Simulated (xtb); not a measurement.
# CH7BP2 (SMILES CBPP): GFN2-xTB

Aim: an optimisation with harmonic vibrations of CH7BP2. 

The calculation is run with xtb 6.7.1.

### 1 The molecule

CH7BP2: 11 atoms, total charge 0, spin state singlet. As SMILES, `CBPP`. All atoms were displaced at random from a relaxed shape. The run starts from this shape.

Bond lengths: C1–B2 1.735 Å, B2–P3 1.963 Å, P3–P4 2.220 Å, C1–H5 1.036 Å, C1–H6 1.032 Å, C1–H7 1.059 Å, B2–H8 1.096 Å, P3–H9 1.447 Å, P4–H10 1.369 Å, P4–H11 1.399 Å. Some angles: C1–B2–P3 113.9°, B2–P3–P4 94.9°, C1–B2–H8 123.2°, P3–B2–H8 122.0°, B2–C1–H5 105.4°, B2–C1–H6 112.2°, B2–C1–H7 100.6°, B2–P3–H9 99.1°, P4–P3–H9 96.7°, P3–P4–H10 94.8°.

### 2 An optimisation with harmonic vibrations at GFN2-xTB

xtb.inp

```
$chrg 0
$spin 0
$end
```

start.xyz

```xyz
11
CH7BP2
C     -0.59990     1.91824     0.25936
B      0.24445     0.60610    -0.49934
P      0.79595    -0.80957     0.74423
P      0.07913    -2.47520    -0.53730
H     -0.19468     2.77984    -0.14987
H     -0.64441     1.81152     1.28519
H     -1.53568     1.85965    -0.23360
H      0.60250     0.64174    -1.53498
H     -0.34117    -0.78444     1.63832
H      0.92154    -2.18904    -1.57833
H      0.94510    -3.33913     0.14174
```

The run is started by

```sh
xtb --gfn 2 --ohess extreme -I xtb.inp --parallel 1 -- start.xyz | tee out.txt
```

What it wrote:

```text
* xtb version 6.7.1
   ID    Z sym.   atoms
    1    6 C      1
    2    5 B      2
    3   15 P      3, 4
    4    1 H      5-11

           -------------------------------------------------
          |                Calculation Setup                |
           -------------------------------------------------

          program call               : xtb --gfn 2 --ohess extreme -I xtb.inp --parallel 1 -- start.xyz
          coordinate file            : start.xyz
          omp threads                :                     1

           -------------------------------------------------
          |                 G F N 2 - x T B                 |
           -------------------------------------------------

      * Hamiltonian:
        H0-scaling (s, p, d)           1.850000    2.230000    2.230000
        zeta-weighting                 0.500000
      * Dispersion:
        s8                             2.700000
        a1                             0.520000
        a2                             5.000000
        s9                             5.000000
      * Repulsion:
        kExp                           1.500000    1.000000
        rExp                           1.000000
      * Coulomb:
        alpha                          2.000000
        third order                    shell-resolved
        anisotropic                    true
        a3                             3.000000
        a5                             4.000000
        cn-shift                       1.200000
        cn-exp                         4.000000
        max-rad                        5.000000

          ...................................................
          :                      SETUP                      :
          :.................................................:
          :  # basis functions                  35          :
          :  # atomic orbitals                  33          :
          :  # shells                           17          :
          :  # electrons                        24          :
          :  max. iterations                   250          :
          :  Hamiltonian                  GFN2-xTB          :
          :  restarted?                      false          :
          :  GBSA solvation                  false          :
          :  PC potential                    false          :
          :  electronic temp.          300.0000000     K    :
          :  accuracy                    1.0000000          :
          :  -> integral cutoff          0.2500000E+02      :
          :  -> integral neglect         0.1000000E-07      :
          :  -> SCF convergence          0.1000000E-05 Eh   :
          :  -> wf. convergence          0.1000000E-03 e    :
          :  Broyden damping             0.4000000          :
          :  net charge                          0          :
          :  unpaired electrons                  0          :
          ...................................................

 iter      E             dE          RMSdq      gap      omega  full diag
   1    -11.8101587 -0.118102E+02  0.772E+00    3.42       0.0  T
   2    -11.8781043 -0.679456E-01  0.705E+00    1.49       1.0  T
   3    -12.0426052 -0.164501E+00  0.379E+00    3.24       1.0  T
[... 9 lines of this table left out ...]
  13    -12.0742746 -0.157925E-09  0.152E-04    2.82     198.1  T

   *** convergence criteria satisfied after 13 iterations ***

         #    Occupation            Energy/Eh            Energy/eV
      -------------------------------------------------------------
         1        2.0000           -0.6669053             -18.1474
       ...           ...                  ...                  ...
         6        2.0000           -0.4718348             -12.8393
         7        2.0000           -0.4672137             -12.7135
         8        2.0000           -0.4465009             -12.1499
[... 8 lines of this table left out ...]
        17                         -0.1154875              -3.1426
       ...                                ...                  ...
        33                          1.0020012              27.2658
      -------------------------------------------------------------
                  HL-Gap            0.1035802 Eh            2.8186 eV
             Fermi-level           -0.3250624 Eh           -8.8454 eV

 SCC (total)                   0 d,  0 h,  0 min,  0.016 sec
 SCC setup                      ...        0 min,  0.000 sec (  0.853%)
 Dispersion                     ...        0 min,  0.000 sec (  0.453%)
 classical contributions        ...        0 min,  0.000 sec (  0.188%)
 integral evaluation            ...        0 min,  0.003 sec ( 15.668%)
 iterations                     ...        0 min,  0.008 sec ( 51.024%)
 molecular gradient             ...        0 min,  0.005 sec ( 30.678%)
 printout                       ...        0 min,  0.000 sec (  1.025%)

[... 3 lines left out ...]
         :: total energy             -11.940277096619 Eh    ::
[... 39 lines left out ...]
          :   energy convergence         0.5000000E-07 Eh   :
          :   grad. convergence          0.5000000E-04 Eh/α :
[... 26 lines left out ...]
 * total energy  :   -11.9402771 Eh     change       -0.8054535E-10 Eh
[... 16 lines left out ...]
 * total energy  :   -11.9620879 Eh     change       -0.2181079E-01 Eh
[... 16 lines left out ...]
 * total energy  :   -11.9641798 Eh     change       -0.2091882E-02 Eh
[... 16 lines left out ...]
 * total energy  :   -11.9660690 Eh     change       -0.1889219E-02 Eh
[... 16 lines left out ...]
 * total energy  :   -11.9660062 Eh     change        0.6279144E-04 Eh
[... 16 lines left out ...]
 * total energy  :   -11.9663301 Eh     change       -0.3239289E-03 Eh
[... 16 lines left out ...]
 * total energy  :   -11.9663030 Eh     change        0.2716851E-04 Eh
[... 18 lines left out ...]
 * total energy  :   -11.9663505 Eh     change       -0.4749555E-04 Eh
[... 18 lines left out ...]
 * total energy  :   -11.9663450 Eh     change        0.5416151E-05 Eh
[... 17 lines left out ...]
 * total energy  :   -11.9663522 Eh     change       -0.7136601E-05 Eh
[... 16 lines left out ...]
 * total energy  :   -11.9663526 Eh     change       -0.4210926E-06 Eh
[... 16 lines left out ...]
 * total energy  :   -11.9663538 Eh     change       -0.1238966E-05 Eh
[... 18 lines left out ...]
 * total energy  :   -11.9663564 Eh     change       -0.2529593E-05 Eh
[... 16 lines left out ...]
 * total energy  :   -11.9663577 Eh     change       -0.1332995E-05 Eh
[... 17 lines left out ...]
 * total energy  :   -11.9663591 Eh     change       -0.1445589E-05 Eh
[... 18 lines left out ...]
 * total energy  :   -11.9663603 Eh     change       -0.1155506E-05 Eh
[... 17 lines left out ...]
 * total energy  :   -11.9663612 Eh     change       -0.8686748E-06 Eh
[... 16 lines left out ...]
 * total energy  :   -11.9663617 Eh     change       -0.5766169E-06 Eh
[... 16 lines left out ...]
 * total energy  :   -11.9663622 Eh     change       -0.4893294E-06 Eh
[... 16 lines left out ...]
 * total energy  :   -11.9663625 Eh     change       -0.3108243E-06 Eh
[... 27 lines left out ...]
 * total energy  :   -11.9663627 Eh     change       -0.2016531E-06 Eh
[... 15 lines left out ...]
 * total energy  :   -11.9663631 Eh     change       -0.3176377E-06 Eh
[... 15 lines left out ...]
 * total energy  :   -11.9663635 Eh     change       -0.4409315E-06 Eh
[... 16 lines left out ...]
 * total energy  :   -11.9663640 Eh     change       -0.5031929E-06 Eh
[... 16 lines left out ...]
 * total energy  :   -11.9663645 Eh     change       -0.4863826E-06 Eh
[... 16 lines left out ...]
 * total energy  :   -11.9663645 Eh     change        0.3819123E-07 Eh
[... 16 lines left out ...]
 * total energy  :   -11.9663648 Eh     change       -0.3384076E-06 Eh
[... 16 lines left out ...]
 * total energy  :   -11.9663647 Eh     change        0.4500923E-07 Eh
[... 16 lines left out ...]
 * total energy  :   -11.9663648 Eh     change       -0.8406664E-07 Eh
[... 15 lines left out ...]
 * total energy  :   -11.9663648 Eh     change       -0.7500187E-09 Eh
[... 4 lines left out ...]
   *** GEOMETRY OPTIMIZATION CONVERGED AFTER 30 ITERATIONS ***
[... 2 lines left out ...]
 total energy gain   :        -0.0260877 Eh      -16.3703 kcal/mol
[... 15 lines left out ...]
 final structure:
[... 36 lines left out ...]
          |                Final Singlepoint                |
[... 18 lines left out ...]
          :  -> SCF convergence          0.1000000E-05 Eh   :
          :  -> wf. convergence          0.1000000E-03 e    :
[... 10 lines left out ...]
   *** convergence criteria satisfied after 3 iterations ***
[... 28 lines left out ...]
         :: total energy             -11.966364830312 Eh    ::
[... 80 lines left out ...]
molecular dipole:
[... 20 lines left out ...]
 * 10 selected distances

     #   Z          #   Z                                           value/Å
     1   6 C        2   5 B                                       1.5694390
     2   5 B        3  15 P                                       1.8725946
     3  15 P        4  15 P                                       2.1611890 (max)
     1   6 C        5   1 H                                       1.0894708
     1   6 C        6   1 H                                       1.0883355 (min)
     1   6 C        7   1 H                                       1.0913090
     2   5 B        8   1 H                                       1.1742406
     3  15 P        9   1 H                                       1.3895451
     4  15 P       10   1 H                                       1.3944050
     4  15 P       11   1 H                                       1.3952202

 * 6 distinct bonds (by element types)

   Z      Z             #   av. dist./Å        max./Å        min./Å
   1 H    5 B           1     1.1742406     1.1742406     1.1742406
   1 H    6 C           3     1.0897051     1.0913090     1.0883355
   5 B    6 C           1     1.5694390     1.5694390     1.5694390
   1 H   15 P           3     1.3930568     1.3952202     1.3895451
   5 B   15 P           1     1.8725946     1.8725946     1.8725946
  15 P   15 P           1     2.1611890     2.1611890     2.1611890

           -------------------------------------------------
          |               Frequency Printout                |
           -------------------------------------------------
 projected vibrational frequencies (cm⁻¹)
eigval :       -0.00    -0.00    -0.00    -0.00     0.00     0.00
eigval :       64.76    82.11   113.03   155.12   267.21   497.60
eigval :      572.08   601.70   650.39   727.60   773.75   813.62
eigval :      876.70   883.74  1016.71  1106.93  1122.23  1381.51
eigval :     1474.49  1486.09  2238.57  2289.34  2309.65  2608.63
eigval :     2986.96  3012.10  3025.21
 reduced masses (amu)
   1: 17.07   2: 21.26   3: 19.26   4: 21.18   5: 24.12   6: 23.84   7: 11.24   8:  8.32
   9:  2.53  10: 14.21  11: 11.75  12: 25.87  13: 11.17  14:  3.17  15:  7.08  16:  3.35
  17:  2.82  18:  5.15  19:  4.08  20:  3.40  21:  7.06  22:  6.12  23:  2.45  24:  2.90
  25:  1.59  26:  1.75  27:  1.87  28:  1.95  29:  1.99  30:  1.80  31:  1.87  32:  1.72
  33:  1.56
 IR intensities (km·mol⁻¹)
   1:  0.07   2:  0.04   3:  0.14   4:  0.03   5:  0.09   6:  0.00   7:  1.60   8:  1.20
   9:  7.88  10:  2.16  11:  0.97  12:  4.31  13: 35.44  14: 14.22  15:  0.74  16:  9.57
  17:  9.35  18: 90.59  19:  1.57  20: 57.07  21: 17.70  22:212.84  23:  8.87  24: 37.18
  25:  1.90  26:  5.18  27: 27.96  28: 98.46  29:119.94  30: 94.11  31: 15.48  32: 25.45
  33: 19.99
 Raman intensities (Ä⁴*amu⁻¹)
   1:  0.00   2:  0.00   3:  0.00   4:  0.00   5:  0.00   6:  0.00   7:  0.00   8:  0.00
   9:  0.00  10:  0.00  11:  0.00  12:  0.00  13:  0.00  14:  0.00  15:  0.00  16:  0.00
  17:  0.00  18:  0.00  19:  0.00  20:  0.00  21:  0.00  22:  0.00  23:  0.00  24:  0.00
  25:  0.00  26:  0.00  27:  0.00  28:  0.00  29:  0.00  30:  0.00  31:  0.00  32:  0.00
  33:  0.00
 output can be read by thermo (or use thermo option).
 writing <g98.out> molden fake output.
 recommended (thermochemical) frequency scaling factor: 1.0
           -------------------------------------------------
          |             Thermodynamic Functions             |
           -------------------------------------------------

c1  symmetry found (for desy threshold:  0.10E+00) used in thermo

          ...................................................
          :                      SETUP                      :
          :.................................................:
          :  # frequencies                          27      :
          :  # imaginary freq.                       0      :
          :  linear?                             false      :
          :  only rotor calc.                    false      :
          :  symmetry                               c1      :
          :  rotational number                       1      :
          :  scaling factor                  1.0000000      :
          :  rotor cutoff                   50.0000000 cm⁻¹ :
          :  imag. cutoff                  -20.0000000 cm⁻¹ :
          :.................................................:

    mode    ω/cm⁻¹     T·S(HO)/kcal·mol⁻¹    T·S(FR)/kcal·mol⁻¹   T·S(vib)
   ------------------------------------------------------------------------
       1     64.76    -1.28397 ( 73.79%)    -0.97950 ( 26.21%)    -1.20416
       2     82.11    -1.14483 ( 87.91%)    -0.90929 ( 12.09%)    -1.11636
       3    113.03    -0.95890 ( 96.31%)    -0.81470 (  3.69%)    -0.95359
       4    155.12    -0.77771 ( 98.93%)    -0.72099 (  1.07%)    -0.77710
       5    267.21    -0.48126 ( 99.88%)    -0.55994 (  0.12%)    -0.48136
   ------------------------------------------------------------------------

   temp. (K)  partition function   enthalpy   heat capacity  entropy
                                   cal/mol     cal/K/mol   cal/K/mol   J/K/mol
 298.15  VIB   104.                 2859.228     17.724     18.440
         ROT  0.140E+06              888.752      2.981     26.534
         INT  0.146E+08             3747.981     20.704     44.974
         TR   0.851E+27             1481.254      4.968     39.446
         TOT                        5229.2346    25.6726    84.4196   353.2116

       T/K    H(0)-H(T)+PV         H(T)/Eh          T*S/Eh         G(T)/Eh
   ------------------------------------------------------------------------
    298.15    0.833332E-02    0.838269E-01    0.401105E-01    0.437165E-01
   ------------------------------------------------------------------------

         :::::::::::::::::::::::::::::::::::::::::::::::::::::
         ::                  THERMODYNAMIC                  ::
         :::::::::::::::::::::::::::::::::::::::::::::::::::::
         :: total free energy         -11.922648369499 Eh   ::
         ::.................................................::
         :: total energy              -11.966364830320 Eh   ::
         :: zero point energy           0.075493625297 Eh   ::
         :: G(RRHO) w/o ZPVE           -0.031777164476 Eh   ::
         :: G(RRHO) contrib.            0.043716460821 Eh   ::
         :::::::::::::::::::::::::::::::::::::::::::::::::::::

optimized geometry written to: xtbopt.xyz

           -------------------------------------------------
          | TOTAL ENERGY              -11.966364830320 Eh   |
          | TOTAL ENTHALPY            -11.882537889212 Eh   |
          | TOTAL FREE ENERGY         -11.922648369499 Eh   |
          | GRADIENT NORM               0.000048758592 Eh/α |
          | HOMO-LUMO GAP               2.925152791822 eV   |
           -------------------------------------------------

------------------------------------------------------------------------
------------------------------------------------------------------------
 total:
 * wall-time:     0 d,  0 h,  0 min,  1.160 sec
 *  cpu-time:     0 d,  0 h,  0 min,  1.143 sec
 * ratio c/w:     0.985 speedup
 SCF:
 * wall-time:     0 d,  0 h,  0 min,  0.016 sec
 *  cpu-time:     0 d,  0 h,  0 min,  0.016 sec
 * ratio c/w:     0.962 speedup
 ANC optimizer:
 * wall-time:     0 d,  0 h,  0 min,  0.412 sec
 *  cpu-time:     0 d,  0 h,  0 min,  0.398 sec
 * ratio c/w:     0.965 speedup
 analytical hessian:
 * wall-time:     0 d,  0 h,  0 min,  0.703 sec
 *  cpu-time:     0 d,  0 h,  0 min,  0.702 sec
 * ratio c/w:     0.999 speedup
```

Standard error:

```text
normal termination of xtb
```

It also wrote vibspectrum:

```text
$vibrational spectrum
#  mode     symmetry     wave number   IR intensity    selection rules
#                         cm**(-1)      (km*mol⁻¹)        IR
     1                      -0.00         0.00000          -
     2                      -0.00         0.00000          -
     3                      -0.00         0.00000          -
     4                      -0.00         0.00000          -
     5                       0.00         0.00000          -
     6                       0.00         0.00000          -
     7        a             64.76         1.59844         YES
     8        a             82.11         1.19648         YES
     9        a            113.03         7.87528         YES
    10        a            155.12         2.16229         YES
    11        a            267.21         0.96817         YES
    12        a            497.60         4.31344         YES
    13        a            572.08        35.44078         YES
    14        a            601.70        14.22128         YES
    15        a            650.39         0.74457         YES
    16        a            727.60         9.57245         YES
    17        a            773.75         9.34711         YES
    18        a            813.62        90.58653         YES
    19        a            876.70         1.57358         YES
    20        a            883.74        57.07277         YES
    21        a           1016.71        17.69543         YES
    22        a           1106.93       212.84161         YES
    23        a           1122.23         8.87252         YES
    24        a           1381.51        37.17618         YES
    25        a           1474.49         1.90189         YES
    26        a           1486.09         5.18149         YES
    27        a           2238.57        27.95947         YES
    28        a           2289.34        98.46352         YES
    29        a           2309.65       119.94387         YES
    30        a           2608.63        94.11128         YES
    31        a           2986.96        15.48387         YES
    32        a           3012.10        25.44785         YES
    33        a           3025.21        19.99341         YES
$end
```

Run time: 1.2 s. Hardware: 1 thread of Intel Xeon at 2.50GHz (Skylake/Cascade Lake), shared host.

### 3 Outcome

At GFN2-xTB:

| quantity | value |
| --- | --- |
| total energy at the end | -11.96636 Eh |
| dipole moment | 0.99 D |
| HOMO energy | -10.16 eV |
| LUMO energy | -7.23 eV |
| HOMO–LUMO gap | 2.93 eV |
| dispersion energy | -17.42 kJ/mol |
| mean polarisability (D4 model) | 78.4 bohr³ |
| lowest harmonic wavenumber | 65 cm⁻¹ |
| highest harmonic wavenumber | 3025 cm⁻¹ |
| zero-point energy | 198.2 kJ/mol |

**Reading.** At the final geometry: Bond lengths: C1–B2 1.569 Å, B2–P3 1.873 Å, P3–P4 2.161 Å, C1–H5 1.089 Å, C1–H6 1.088 Å, C1–H7 1.091 Å, B2–H8 1.174 Å, P3–H9 1.390 Å, P4–H10 1.394 Å, P4–H11 1.395 Å. Some angles: C1–B2–P3 121.9°, B2–P3–P4 102.2°, C1–B2–H8 119.9°, P3–B2–H8 117.9°, B2–C1–H5 111.8°, B2–C1–H6 114.6°, B2–C1–H7 109.1°, B2–P3–H9 100.2°, P4–P3–H9 96.7°, P3–P4–H10 93.8°. All 27 modes are real, so the shape is a minimum at this level.
